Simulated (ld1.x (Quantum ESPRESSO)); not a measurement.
# How the scale of all radii shapes an ultrasoft potential for V, part 2 of 2

Aim: generate and test one potential in full, then change the scale of all radii and see what happens to hardness, ghosts and transferability.

ld1.x (Quantum ESPRESSO) 7.5; first potential PBE, scalar-relativistic. The steps go on from the part before.

**7. Changed: scale of all radii = 1.31**

Input file V.in:

```
 &input
   title='V', zed=23., rel=1, dft='PBE', iswitch=3,
   config='[Ar] 3d3 4s0 4p0',
   nld=3, rlderiv=3.80, eminld=-4.0, emaxld=5.0, deld=0.02
 /
 &inputp
   pseudotype=3, tm=.true., lloc=-1, rcloc=2.48,
   nlcc=.true., new_core_ps=.true., rcore=1.00,
   file_pseudopw='V.UPF', file_wfcaegen='ae.wfc', file_wfcncgen='nc.wfc', file_beta='beta', file_chi='chi', file_wfcusgen='us.wfc'
 /
6
4S  1  0   0.00   0.00  2.74  3.40  0.0
4S  1  0   0.00   2.30  2.74  3.40  0.0
4P  2  1   0.00   0.00  2.62  3.52  0.0
4P  2  1   0.00  -0.60  2.62  3.52  0.0
3D  3  2   3.00   0.00  2.16  2.82  0.0
3D  3  2   0.00  -0.70  2.16  2.82  0.0
 &test
   configts(1)='3d3 4s0 4p0'
 /
```

Command:

```sh
$ ld1.x < V.in > V.out
```

Output in V.out (without the banner and most projector matrices):

```text
     Program LD1 v.7.5
     [... all-electron run as in step 2 ...]


     --------------------- Generating US pseudopotential ---------------------

      Generating local potential from pseudized AE potential:
      Matching radius rcloc =   2.4800

      Local pseudo, rcloc= 2.496 Estimated cut-off energy=     3.65 Ry

      Computing core charge for nlcc:

       r > 1.00 : true rho core
      Core charge pseudized with two Bessel functions
      Integrated core pseudo-charge :  10.00

      Wfc   4S  rcut= 2.758  Using Troullier-Martins method
      Wfc-us  4S rcutus= 3.369  Estimated cut-off energy=     4.40 Ry

      Wfc   4S  rcut= 2.758  Using Troullier-Martins method
      Wfc-us  4S rcutus= 3.369  Estimated cut-off energy=     5.07 Ry

      Wfc   4P  rcut= 2.623  Using Troullier-Martins method
      Wfc-us  4P rcutus= 3.541  Estimated cut-off energy=     6.25 Ry

      Wfc   4P  rcut= 2.623  Using Troullier-Martins method
      Wfc-us  4P rcutus= 3.541  Estimated cut-off energy=     7.29 Ry

      Wfc   3D  rcut= 2.148  Using Troullier-Martins method
      Wfc-us  3D rcutus= 2.828  Estimated cut-off energy=    15.08 Ry

      Wfc   3D  rcut= 2.148  Using Troullier-Martins method
      Wfc-us  3D rcutus= 2.828  Estimated cut-off energy=    12.45 Ry

     ------------------- End of pseudopotential generation -------------------

     [... all-electron run as in step 2 ...]


     Computing logarithmic derivative in   3.79345
     Computing logarithmic derivative in   3.79345
     Computing the partial wave expansion
     R is outside the sphere for l=    0 j= 0.00
     R is outside the sphere for l=    0 j= 0.00
     R is outside the sphere for l=    1 j= 0.00
     R is outside the sphere for l=    1 j= 0.00
     R is outside the sphere for l=    2 j= 0.00
     R is outside the sphere for l=    2 j= 0.00

     ---------------------- Testing the pseudopotential ----------------------

     V
     scalar relativistic calculation

     atomic number is 23.00   valence charge is  5.00
     dft =PBE   lsd =0 sic =0 latt =0  beta=0.20 tr2=1.0E-14
     mesh =1181 r(mesh) = 100.93793 xmin = -7.00 dx = 0.01250

     n l     nl             e AE (Ry)        e PS (Ry)    De AE-PS (Ry)
     3 2     3D   1( 3.00)       -1.56677       -1.56677        0.00000
     1 0     4S   1( 0.00)       -1.30829       -1.30829        0.00000
     2 1     4P   1( 0.00)       -0.95286       -0.95286        0.00000

     eps = 9.8E-18  iter =  3

     Etot =   -1896.393595 Ry,    -948.196797 Ha,  -25801.749288 eV
     Etotps =   -26.966001 Ry,     -13.483001 Ha,    -366.891137 eV

     Ekin =       2.279982 Ry,       1.139991 Ha,      31.020739 eV
     Encl =     -19.381078 Ry,      -9.690539 Ha,    -263.693006 eV
     Ehrt =       5.959734 Ry,       2.979867 Ha,      81.086316 eV
     Ecxc =     -21.020139 Ry,     -10.510070 Ha,    -285.993562 eV
     (Ecc =     -16.516851 Ry,      -8.258426 Ha,    -224.723211 eV)
     Epseu=       5.195500 Ry,       2.597750 Ha,      70.688377 eV

     ---------------------- End of pseudopotential test ----------------------
```

It took 1.4 s on 1 thread, shared host. This counts the later configuration tests of the new file too.

The test run was repeated on this file; only its results are given.

Energies count from the reference configuration 3d3 4s0 4p0; the error is all-electron less pseudo. A star marks tests that logged a warning.

| valence configuration | charge | ΔE all-electron (eV) | error AE − PS (meV) |
| --- | --- | --- | --- |
| 3d3 4s2 4p0 | 0 | -22.031 | -152 |
| 3d3 4s1 4p0 | +1 | -14.296 | -54 |
| 3d2 4s0 4p0 * | +3 | 28.898 | -901 |
| 3d3 4s0 4p1 | +1 | -10.191 | -13 |
| 3d4 4s0 4p0 | +1 | -14.834 | -1169 |
| 3d2 4s2 4p0 | +1 | -11.056 | -447 |
| 3d1 4s0 4p0 | +4 | 74.771 | -2302 |

With this change the largest error in the tests that it solved is -2302 meV (3d1 4s0 4p0).

**8. All runs side by side**

This closing draws on all 2 parts.

Cutoffs, loose and tight: the cutoffs (Ry, on a coarse ladder) from which the occupation-weighted sum of valence levels, in a spherical-Bessel basis at the reference potential, stays within 10 and 1 mRy of its value at 400 Ry; empty and scattering waves don't count. The number of plane waves in a given cell goes as the cutoff to the power 3/2; it is given for the loose cutoff, relative to the first potential. Test errors are all-electron less pseudo. The phase difference is the largest within 1 Ry of zero, over the channels with partial waves. A dash means not determined. The table holds 7 more runs of the series, not printed above.

| scale of all radii | outcome | cutoff, loose | cutoff, tight | plane waves, relative | bound ghosts | largest test error (meV) | phase difference near zero (rad) | lowest overlap eigenvalue (Bessel basis) |
| --- | --- | --- | --- | --- | --- | --- | --- | --- |
| 0.77 | generated, overlap not positive | – | – | – | p (s not tested) | -2424 (4 tests unsolved) | 0.030 | -0.111 |
| 0.84 | generated | 30 Ry | 50 Ry | 1.71 | p, s | +3137 (3 tests unsolved) | 0.005 | 0.702 |
| 0.91 | generated | 25 Ry | 40 Ry | 1.30 | p | -2206 | 0.012 | 0.569 |
| 1 (first) | generated | 21 Ry | 25 Ry | 1.00 | none | -41 (6 tests unsolved) | 0.342 | 0.521 |
| 1.01 | generated | – | – | – | not determined | -48 (6 tests unsolved) | 2.401 | 0.621 |
| 1.06 | generated | – | – | – | not determined | none usable | 2.625 | 0.372 |
| 1.14 | generated | – | – | – | not determined | -113 (5 tests unsolved) | 1.634 | 0.379 |
| 1.23 | generated | – | – | – | not determined | -869 (3 tests unsolved) | 2.574 | 0.064 |
| 1.31 | generated | – | – | – | not determined | -2302 | 1.088 | 0.046 |
| 1.36 | failed: the pseudo-atom did not reach self-consistency | – | – | – | – | – | – | – |

What this shows: The loose cutoff is 30 Ry at 0.84, 25 Ry at 0.91 and 21 Ry at 1. The largest test error is 2206 meV at 0.91 and 2302 meV at 1.31. Runs with unsolved tests are left out of that trend. The overlap operator is not positive at 0.77. Bound ghosts show at 0.77, 0.84, 0.91. Generation fails at 1.36.

The first potential by itself. By total energies transferability is fair where solved: the largest error is 41 meV on 22.0 eV, for 3d3 4s2 4p0. Freezing the core alone would shift it much less, so the error comes from the pseudisation. The test run broke off, so later configurations gave nothing; the verdict rests on few tests. By its cutoff, 21 Ry for the looser tolerance, it is soft on the atom at that tolerance.
